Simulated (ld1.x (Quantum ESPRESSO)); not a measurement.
# Tb: generating and testing a PAW potential

Do these settings give a usable potential? It is generated, then checked for transferability, scattering, ghosts and hardness.

The numbers are computed with ld1.x (Quantum ESPRESSO) 7.5 (PBE, scalar-relativistic, spin-unpolarised reference atom).

### 1 The atom and the settings

The settings as typed:

```json
{
 "element": "terbium (Tb, Z = 65)",
 "type": "PAW",
 "frozen core": "[Kr] 4d10",
 "valence charge": "19",
 "reference configuration": "4f9 5s2 5p6 5d0 6s1 6p0 (charge +1)",
 "partial waves": "5s (bound): rcut 2.30, rcutus 2.50 bohr; 6s (bound): rcut 2.30, rcutus 2.50 bohr; 5p (bound): rcut 2.05, rcutus 2.25 bohr; 6p (bound, empty): rcut 2.05, rcutus 2.25 bohr; 5d (bound, empty): rcut 3.15, rcutus 4.10 bohr; 5d channel at 2.85 Ry: rcut 3.15, rcutus 4.10 bohr; 4f (bound): rcut 0.90, rcutus 1.00 bohr; 4f channel at 1.2 Ry: rcut 0.90, rcutus 1.00 bohr",
 "local potential": "all-electron potential smoothed inside 2.45 bohr (lloc = -1)",
 "core correction": "Bessel-smoothed model core, default radius (core density twice the valence density)",
 "augmentation charge": "BESSEL, radius 0.85 bohr"
}
```

An earlier all-electron run gives the scale for the radii.

All-electron outer shells of the reference configuration (PBE, scalar-relativistic, ld1.x):

```json
{"shell": "4p", "level (eV)": "-286.70", "outermost node (bohr)": "0.28", "outermost maximum (bohr)": "0.53"}
{"shell": "4d", "level (eV)": "-153.26", "outermost node (bohr)": "0.26", "outermost maximum (bohr)": "0.55"}
{"shell": "5s", "level (eV)": "-53.90", "outermost node (bohr)": "0.64", "outermost maximum (bohr)": "1.18"}
{"shell": "5p", "level (eV)": "-31.23", "outermost node (bohr)": "0.69", "outermost maximum (bohr)": "1.35"}
{"shell": "4f", "level (eV)": "-9.38", "outermost node (bohr)": "–", "outermost maximum (bohr)": "0.56"}
{"shell": "6s", "level (eV)": "-8.74", "outermost node (bohr)": "1.59", "outermost maximum (bohr)": "3.28"}
{"shell": "5d", "level (eV)": "-6.96", "outermost node (bohr)": "0.78", "outermost maximum (bohr)": "2.04"}
{"shell": "6p", "level (eV)": "-5.40", "outermost node (bohr)": "1.92", "outermost maximum (bohr)": "4.27"}
```

### 2 Generation

Input file Tb.in:

```
 &input
   title='Tb', zed=65., rel=1, dft='PBE', iswitch=3,
   config='[Xe] 4f9 5d0 6s1 6p0',
   nld=4, rlderiv=4.45, eminld=-6.0, emaxld=5.0, deld=0.02
 /
 &inputp
   pseudotype=3, lpaw=.true., tm=.true., lloc=-1, rcloc=2.45,
   nlcc=.true., new_core_ps=.true.,
   which_augfun='BESSEL', rmatch_augfun=0.85,
   file_pseudopw='Tb.UPF', file_wfcaegen='ae.wfc', file_wfcncgen='nc.wfc', file_beta='beta', file_chi='chi', file_wfcusgen='us.wfc'
 /
8
5S  1  0   2.00   0.00  2.30  2.50  0.0
6S  2  0   1.00   0.00  2.30  2.50  0.0
5P  2  1   6.00   0.00  2.05  2.25  0.0
6P  3  1   0.00   0.00  2.05  2.25  0.0
5D  3  2   0.00   0.00  3.15  4.10  0.0
5D  3  2   0.00   2.85  3.15  4.10  0.0
4F  4  3   9.00   0.00  0.90  1.00  0.0
4F  4  3   0.00   1.20  0.90  1.00  0.0
 &test
   configts(1)='4f9 5s2 5p6 5d0 6s1 6p0'
 /
```

The run is started by

```
ld1.x < Tb.in > Tb.out
```

What the program wrote to Tb.out (without the banner and most projector matrices):

```text
     Program LD1 v.7.5
     --------------------------- All-electron run ----------------------------

     Tb
     scalar relativistic calculation

     atomic number is 65.00
     dft =PBE   lsd =0 sic =0 latt =0  beta=0.20 tr2=1.0E-14
     Exchange-correlation= PBE
                           (   1   4   3   4   0   0   0)
     mesh =1263 r(mesh) =  99.54529 a.u. xmin = -7.00 dx = 0.01250
     1 Ry =  13.60569312 eV, c = 137.03599908

     n l     nl                  e(Ry)          e(Ha)          e(eV)
     1 0     1S 1( 2.00)     -3812.2747     -1906.1374    -51868.6402
     2 0     2S 1( 2.00)      -632.3376      -316.1688     -8603.3907
     2 1     2P 1( 6.00)      -561.8954      -280.9477     -7644.9768
     3 0     3S 1( 2.00)      -140.6092       -70.3046     -1913.0856
     3 1     3P 1( 6.00)      -118.8893       -59.4447     -1617.5719
     4 0     4S 1( 2.00)       -28.2206       -14.1103      -383.9615
     4 1     4P 1( 6.00)       -21.0719       -10.5359      -286.6977
     3 2     3D 1(10.00)       -90.6086       -45.3043     -1232.7933
     5 0     5S 1( 2.00)        -3.9616        -1.9808       -53.8999
     5 1     5P 1( 6.00)        -2.2953        -1.1477       -31.2295
     4 2     4D 1(10.00)       -11.2643        -5.6321      -153.2584
     4 3     4F 1( 9.00)        -0.6895        -0.3447        -9.3805
     5 2     5D 1( 0.00)        -0.5113        -0.2557        -6.9569
     6 0     6S 1( 1.00)        -0.6423        -0.3211        -8.7389
     6 1     6P 1( 0.00)        -0.3968        -0.1984        -5.3983

     final scf error:  7.2E-15 reached in  36 iterations

     Etot =  -23417.437082 Ry,  -11708.718541 Ha, -318610.462665 eV

     Ekin =   25206.524137 Ry,   12603.262069 Ha,  342952.232110 eV
     Encl =  -57201.771367 Ry,  -28600.885684 Ha, -778269.747315 eV
     Eh   =    9089.275692 Ry,    4544.637846 Ha,  123665.895782 eV
     Exc  =    -511.465544 Ry,    -255.732772 Ha,   -6958.843241 eV

     normalization and overlap integrals

     s(1S/1S) =  1.000000  <r> =   0.0215  <r2> =    0.0006  r(max) =   0.0136
     s(2S/2S) =  1.000000  <r> =   0.0915  <r2> =    0.0099  r(max) =   0.0772
     s(2P/2P) =  1.000000  <r> =   0.0809  <r2> =    0.0080  r(max) =   0.0632
     s(3S/3S) =  1.000000  <r> =   0.2393  <r2> =    0.0655  r(max) =   0.2205
     s(3P/3P) =  1.000000  <r> =   0.2381  <r2> =    0.0657  r(max) =   0.2150
     s(4S/4S) =  1.000000  <r> =   0.5415  <r2> =    0.3309  r(max) =   0.5031
     s(4P/4P) =  1.000000  <r> =   0.5737  <r2> =    0.3744  r(max) =   0.5289
     s(3D/3D) =  1.000000  <r> =   0.2165  <r2> =    0.0551  r(max) =   0.1761
     s(5S/5S) =  1.000000  <r> =   1.3264  <r2> =    1.9816  r(max) =   1.1772
     s(5P/5P) =  1.000000  <r> =   1.5692  <r2> =    2.8039  r(max) =   1.3507
     s(4D/4D) =  1.000000  <r> =   0.6238  <r2> =    0.4518  r(max) =   0.5491
     s(4F/4F) =  1.000000  <r> =   0.9024  <r2> =    1.1244  r(max) =   0.5561
     s(5D/5D) =  1.000000  <r> =   2.8017  <r2> =    9.4904  r(max) =   2.0403
     s(6S/6S) =  1.000000  <r> =   3.7629  <r2> =   15.9404  r(max) =   3.2809
     s(6P/6P) =  1.000000  <r> =   4.8689  <r2> =   26.6878  r(max) =   4.2657

     ------------------------ End of All-electron run ------------------------

     --------------------- Generating PAW atomic setup --------------------

      Generating local potential from pseudized AE potential:
      Matching radius rcloc =   2.4500

      Local pseudo, rcloc= 2.461 Estimated cut-off energy=     3.94 Ry

      Computing core charge for nlcc:

       r > 0.79 : true rho core
      Core charge pseudized with two Bessel functions
      Integrated core pseudo-charge :  26.69
      Wfc-us  5S rcutus= 2.523  Estimated cut-off energy=     9.02 Ry
      Wfc-us  6S rcutus= 2.523  Estimated cut-off energy=    18.45 Ry
      Wfc-us  5P rcutus= 2.227  Estimated cut-off energy=    16.86 Ry
      Wfc-us  6P rcutus= 2.227  Estimated cut-off energy=    29.96 Ry
      Wfc-us  5D rcutus= 4.058  Estimated cut-off energy=     7.14 Ry
      Wfc-us  5D rcutus= 4.058  Estimated cut-off energy=    11.98 Ry
      Wfc-us  4F rcutus= 1.001  Estimated cut-off energy=   156.53 Ry
      Wfc-us  4F rcutus= 1.001  Estimated cut-off energy=   171.78 Ry

     Required augmentation: BESSEL   radius:    0.850000
     Suggested rho cutoff for augmentation: 213.71 Ry

     Estimated PAW energy = -728.022066 Ryd

     The PAW screened D coefficients
     0.17983     1.99421     0.00000     0.00000     0.00000     0.00000
     0.00000     0.00000
     1.99421     1.40039     0.00000     0.00000     0.00000     0.00000
     0.00000     0.00000
     0.00000     0.00000    -0.39841     0.04370     0.00000     0.00000
     0.00000     0.00000
     0.00000     0.00000     0.04370    -0.01840     0.00000     0.00000
     0.00000     0.00000
     0.00000     0.00000     0.00000     0.00000    -0.28622     0.01530
     0.00000     0.00000
     0.00000     0.00000     0.00000     0.00000     0.01530     0.43861
     0.00000     0.00000
     0.00000     0.00000     0.00000     0.00000     0.00000     0.00000
   -10.80867    -5.85487
     0.00000     0.00000     0.00000     0.00000     0.00000     0.00000
    -5.85487    -3.43840

     The PAW descreened D coefficients (US)
     0.42243    -2.75763     0.00000     0.00000     0.00000     0.00000
     0.00000     0.00000
    -2.75763    -3.14319     0.00000     0.00000     0.00000     0.00000
     0.00000     0.00000
     0.00000     0.00000    -1.07647    -1.05272     0.00000     0.00000
     0.00000     0.00000
     0.00000     0.00000    -1.05272    -0.66372     0.00000     0.00000
     0.00000     0.00000
     0.00000     0.00000     0.00000     0.00000     6.71557     2.74253
     0.00000     0.00000
     0.00000     0.00000     0.00000     0.00000     2.74253     1.00005
     0.00000     0.00000
     0.00000     0.00000     0.00000     0.00000     0.00000     0.00000
    -8.90380    -4.57006
     0.00000     0.00000     0.00000     0.00000     0.00000     0.00000
    -4.57006    -2.56716

     ------------------- End of pseudopotential generation -------------------

     [... the all-electron block is printed once more ...]


     Computing logarithmic derivative in   4.45658
     Computing logarithmic derivative in   4.45658
     Computing the partial wave expansion
     R is outside the sphere for l=    0 j= 0.00
     R is outside the sphere for l=    0 j= 0.00
     R is outside the sphere for l=    1 j= 0.00
     R is outside the sphere for l=    1 j= 0.00
     R is outside the sphere for l=    2 j= 0.00
     R is outside the sphere for l=    2 j= 0.00
     R is outside the sphere for l=    3 j= 0.00
     R is outside the sphere for l=    3 j= 0.00

     ---------------------- Testing the pseudopotential ----------------------

     Tb
     scalar relativistic calculation

     atomic number is 65.00   valence charge is 19.00
     dft = SLA  PW   PBX  PBC   lsd =0 sic =0 latt =0  beta=0.20 tr2=1.0E-14
     mesh =1263 r(mesh) =  99.54529 xmin = -7.00 dx = 0.01250

     n l     nl             e AE (Ry)        e PS (Ry)    De AE-PS (Ry)
     4 3     4F   1( 9.00)       -0.68946       -0.68918       -0.00027
     1 0     5S   1( 2.00)       -3.96157       -3.96144       -0.00013
     2 1     5P   1( 6.00)       -2.29533       -2.29526       -0.00006
     3 2     5D   1( 0.00)       -0.51132       -0.51111       -0.00021
     2 0     6S   1( 1.00)       -0.64230       -0.64239        0.00009
     3 1     6P   1( 0.00)       -0.39677       -0.39676       -0.00000

     eps = 9.5E-15  iter = 17

     Etot =  -23417.437082 Ry,  -11708.718541 Ha, -318610.462665 eV
     Etotps =  -728.022069 Ry,    -364.011034 Ha,   -9905.244852 eV

     Ekin =     492.493484 Ry,     246.246742 Ha,    6700.715211 eV
     Encl =    -944.892161 Ry,    -472.446080 Ha,  -12855.912770 eV
     Ehrt =     235.843058 Ry,     117.921529 Ha,    3208.808269 eV
     Ecxc =    -511.466450 Ry,    -255.733225 Ha,   -6958.855561 eV
     (Ecc =    -101.669502 Ry,     -50.834751 Ha,   -1383.284047 eV)

     ---------------------- End of pseudopotential test ----------------------
```

It took 2.6 s on 1 thread of Intel Xeon 6975P-C, shared host. (Generation and the later configuration tests together.)

All-electron and pseudo partial waves u(r) = r·R(r), from the program's wave files:

| r (bohr) | 5d AE | 5d PS | 4f AE | 4f PS |
| --- | --- | --- | --- | --- |
| 0.205 | 0.0923 | 0.0009 | 0.4166 | 0.0333 |
| 0.410 | -0.2301 | 0.0068 | 0.9748 | 0.3423 |
| 0.615 | -0.1755 | 0.0220 | 1.0566 | 0.8144 |
| 0.820 | 0.0466 | 0.0493 | 0.9297 | 0.9204 |
| 1.025 | 0.2602 | 0.0898 | 0.7686 | 0.7686 |
| 1.230 | 0.4193 | 0.1423 | 0.6247 | 0.6247 |
| 1.435 | 0.5237 | 0.2039 | 0.5062 | 0.5062 |
| 1.640 | 0.5844 | 0.2702 | 0.4112 | 0.4112 |
| 1.845 | 0.6133 | 0.3360 | 0.3356 | 0.3356 |
| 2.050 | 0.6201 | 0.3959 | 0.2754 | 0.2754 |
| 2.255 | 0.6121 | 0.4454 | 0.2274 | 0.2274 |
| 2.460 | 0.5945 | 0.4810 | 0.1889 | 0.1889 |
| 2.665 | 0.5707 | 0.5010 | 0.1578 | 0.1578 |
| 2.870 | 0.5432 | 0.5057 | 0.1325 | 0.1325 |
| 3.075 | 0.5136 | 0.4968 | 0.1118 | 0.1118 |
| 3.280 | 0.4830 | 0.4774 | 0.0947 | 0.0947 |
| 3.485 | 0.4520 | 0.4511 | 0.0804 | 0.0804 |
| 3.690 | 0.4213 | 0.4214 | 0.0685 | 0.0685 |
| 3.895 | 0.3912 | 0.3912 | 0.0585 | 0.0585 |
| 4.100 | 0.3618 | 0.3618 | 0.0500 | 0.0500 |
| 4.305 | 0.3335 | 0.3335 | 0.0428 | 0.0428 |
| 4.510 | 0.3065 | 0.3065 | 0.0367 | 0.0367 |
| 4.715 | 0.2809 | 0.2809 | 0.0315 | 0.0315 |
| 4.920 | 0.2568 | 0.2568 | 0.0270 | 0.0270 |
| 5.125 | 0.2342 | 0.2342 | 0.0232 | 0.0232 |
| 5.330 | 0.2132 | 0.2132 | 0.0199 | 0.0199 |

### 3 Testing the new file in other configurations

Input file Tb.test.in:

```
 &input
   title='Tb', zed=65., rel=1, dft='PBE', iswitch=2,
   config='[Xe] 4f9 5d0 6s1 6p0'
 /
 &test
   file_pseudo='Tb.UPF', nconf=8,
   configts(1)='4f9 5s2 5p6 5d0 6s1 6p0',
   configts(2)='4f9 5s2 5p6 5d0 6s2 6p0',
   configts(3)='4f9 5s2 5p6 5d0 6s0 6p0',
   configts(4)='4f8 5s2 5p6 5d0 6s0 6p0',
   configts(5)='4f9 5s1 5p6 5d0 6s2 6p0',
   configts(6)='4f9 5s2 5p6 5d1 6s1 6p0',
   configts(7)='4f9 5s2 5p6 5d1 6s0 6p0',
   configts(8)='4f7 5s2 5p6 5d0 6s0 6p0'
 /
```

The run is started by

```
ld1.x < Tb.test.in > Tb.test.out
```

Tb.test.out, the pseudopotential blocks:

```text
     ---------------------- Testing the pseudopotential ----------------------

     Tb
     scalar relativistic calculation

     atomic number is 65.00   valence charge is 19.00
     dft =SLA  PW   PBX  PBC   lsd =0 sic =0 latt =0  beta=0.20 tr2=1.0E-14
     mesh =1263 r(mesh) =  99.54529 xmin = -7.00 dx = 0.01250

     n l     nl             e AE (Ry)        e PS (Ry)    De AE-PS (Ry)
     4 3     4F   1( 9.00)       -0.68946       -0.68918       -0.00027
     1 0     5S   1( 2.00)       -3.96157       -3.96144       -0.00013
     2 1     5P   1( 6.00)       -2.29533       -2.29526       -0.00006
     3 2     5D   1( 0.00)       -0.51132       -0.51111       -0.00021
     2 0     6S   1( 1.00)       -0.64230       -0.64239        0.00009
     3 1     6P   1( 0.00)       -0.39677       -0.39676       -0.00000

     eps = 6.0E-16  iter = 19

     Etot =  -23417.437082 Ry,  -11708.718541 Ha, -318610.462666 eV
     Etotps =  -728.022070 Ry,    -364.011035 Ha,   -9905.244866 eV

     Ekin =     492.493479 Ry,     246.246739 Ha,    6700.715140 eV
     Encl =    -944.892156 Ry,    -472.446078 Ha,  -12855.912713 eV
     Ehrt =     235.843057 Ry,     117.921529 Ha,    3208.808265 eV
     Ecxc =    -511.466450 Ry,    -255.733225 Ha,   -6958.855558 eV
     (Ecc =    -101.669502 Ry,     -50.834751 Ha,   -1383.284047 eV)

     ---------------------- End of pseudopotential test ----------------------
```

7 tests gave no usable energy difference (4f9 5s2 5p6 5d0 6s2 6p0; 4f9 5s2 5p6 5d0 6s0 6p0; 4f8 5s2 5p6 5d0 6s0 6p0; 4f9 5s1 5p6 5d0 6s2 6p0; others); the test run stopped with "negative rho".

### 4 Does it scatter like the atom?

Taken from the files of the generation run. The phase is arctan(r·u′/u) with u = r·R, unwrapped, with energies in Ry. A pole is an energy at which the radial function vanishes at the test radius. The pseudo phase is shifted by a multiple of π to meet the all-electron one at the reference energy. Levels narrower than the energy grid can be missing from the poles. Left out: s, where the overlap operator is not positive , so their phases aren't trusted. The last column is the largest difference on the grid between −1 and +1 Ry.

| channel | radius (bohr) | reference (Ry) | poles AE | poles PS | window around the reference with phases within 0.05 rad (Ry) | largest difference near zero (rad) |
| --- | --- | --- | --- | --- | --- | --- |
| p | 4.46 | -0.40 | -2.29, 0.38, 3.45 | -2.29, 0.38, 3.07 | below 1.4 | 0.002 |
| d | 4.46 | -0.51 | -0.38, 1.58, 4.91 | -0.38, 1.68 | below 0.0 | 0.735 |
| f | 4.46 | -0.69 | -0.69, 1.10, 3.51 | -0.69, 1.10, 3.53 | below 4.8 | 0.001 |

Phases (rad) along the scan:

| E (Ry) | d AE | d PS | p AE | p PS |
| --- | --- | --- | --- | --- |
| -6.00 | 1.476 | 1.476 | 1.474 | 1.474 |
| -5.48 | 1.471 | 1.471 | 1.469 | 1.469 |
| -4.96 | 1.466 | 1.466 | 1.463 | 1.463 |
| -4.44 | 1.459 | 1.459 | 1.456 | 1.456 |
| -3.92 | 1.451 | 1.452 | 1.447 | 1.447 |
| -3.40 | 1.441 | 1.442 | 1.435 | 1.435 |
| -2.88 | 1.428 | 1.429 | 1.420 | 1.420 |
| -2.36 | 1.410 | 1.411 | 1.382 | 1.382 |
| -1.84 | 1.382 | 1.384 | -1.772 | -1.772 |
| -1.32 | 1.330 | 1.334 | -1.838 | -1.838 |
| -0.80 | 1.137 | 1.149 | -2.042 | -2.042 |
| -0.28 | -1.692 | -1.676 | -4.001 | -4.001 |
| 0.24 | -2.235 | -2.062 | -4.663 | -4.664 |
| 0.76 | -4.349 | -4.119 | -4.813 | -4.815 |
| 1.28 | -4.647 | -4.609 | -5.010 | -5.029 |
| 1.80 | -4.752 | -4.737 | -6.680 | -6.990 |
| 2.32 | -4.856 | -4.849 | -7.653 | -7.700 |
| 2.84 | -5.195 | -5.194 | -7.785 | -7.819 |
| 3.36 | -7.439 | -7.409 | -7.846 | -7.896 |
| 3.88 | -7.731 | -7.714 | -7.893 | -8.037 |
| 4.40 | -7.809 | -7.794 | -7.948 | -10.531 |
| 4.92 | -7.855 | -7.838 | -8.061 | -10.912 |

### 5 Plane-wave convergence, by spherical Bessel functions

A separate test, outside the generator: the pseudo-atom's Hamiltonian at the reference potential is diagonalised in spherical Bessel functions j_l(qr) that vanish at 20 bohr, with q² up to the cutoff.

No cutoffs are read. The overlap operator is not positive in s (lowest eigenvalue -0.012), so the test is not defined there. The ghost test is not conclusive.

### 6 Results

| quantity | value |
| --- | --- |
| cutoffs | not determined |
| bound ghosts | not determined |
| configuration tests | no usable energy difference |
| largest phase difference near zero energy, channels read | 0.735 rad |
| lowest eigenvalue of the overlap (Bessel basis) | -0.012 (s) |

The overlap operator is not positive definite in s, so a plane-wave run would break down once the basis is large enough. The test run broke off, so later configurations gave nothing; no test gave an energy difference. No cutoffs are read. Ghosts could not be judged. Near zero energy the largest phase difference among the channels read is 0.73 rad, in the d channel. All of this concerns the isolated atom, not yet a solid.
